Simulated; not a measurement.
# SnTeSe: the cost of one run

Method: DFT PBE+D3(BJ), scalar-relativistic, plane waves, PAW.

16 further runs of the same task are left out: 16 set aside as unsound or not needed.

## 1. The structure to begin with

The structure is trigonal, space group P3m1 (No. 156). Conventional cell: a = 3.830 Å, b = 3.830 Å, c = 32.000 Å, α = 90.00°, β = 90.00°, γ = 120.00°. Sn (site symmetry 3m) is surrounded by 3 Se at 2.66 Å and 3 Te at 2.83 Å. Around Se (site symmetry 3m) lie 3 Sn at 2.66 Å. Te (site symmetry 3m) has 3 Sn at 2.83 Å as nearest neighbours.

As a file:

```
CELL_PARAMETERS angstrom
3.83000 0.00000 0.00000
-1.91500 3.31688 0.00000
0.00000 0.00000 32.00000
ATOMIC_POSITIONS crystal
Sn 0.00000 0.00000 0.50280
Se 0.33333 0.66667 0.54918
Te 0.66667 0.33333 0.44778
```

This is the geometry of the first run shown, built on a cell relaxed beforehand with the same method.

## 2. The scan

Atoms count from 1 in the order of the input.

The lattice constant and the thickness of a sheet are varied, nothing relaxed.

The axes are (1) lattice constant a of the sheet (both vectors scaled alike): 7 values from 3.777 to 4.092 Å; (2) thickness: height of Se2 above Te3, all heights scaled alike: 7 values from 3.245 to 3.601 Å.

Nothing else is relaxed. Points are written as (first, second).

## 3. The run at (3.830 Å, 3.245 Å)

Along c the cell is not periodic, so the sheet has no images above or below.

File input.yaml:

```yaml
crystal:
  lattice:
    - [3.83, 0.0, 0.0]
    - [-1.915, 3.3168772965, 0.0]
    - [0.0, 0.0, 32.0]
  atoms:
    - { symbol: Sn, position: [0.0, 0.0, 0.5028021147] }
    - { symbol: Se, position: [0.3333333333, 0.6666666667, 0.5491833537] }
    - { symbol: Te, position: [0.6666666667, 0.3333333333, 0.4477771037] }
  periodic: [true, true, false]
basis:
  ecutwfc: 420
kpoints:
  mp_grid: { grid: [12, 12, 1] }
hamiltonian:
  xc: pbe
  dispersion: d3bj
scf:
  occupations: { method: gaussian, width: 0.1 }
output:
  forces: true
  stress: true
  eigenvalues: true
```

The run is started by

```
> dft run input.yaml --threads 1 --pin off --max-ram 3072MiB --backend cpu --events-out ev --progress --plain --runs-dir out
```

**Question.** How long does this run take on 1 thread of Intel Xeon Platinum 8488C (Sapphire Rapids), shared host, and how much memory does it need?

About 13 s, with a peak of 0.66 GiB.
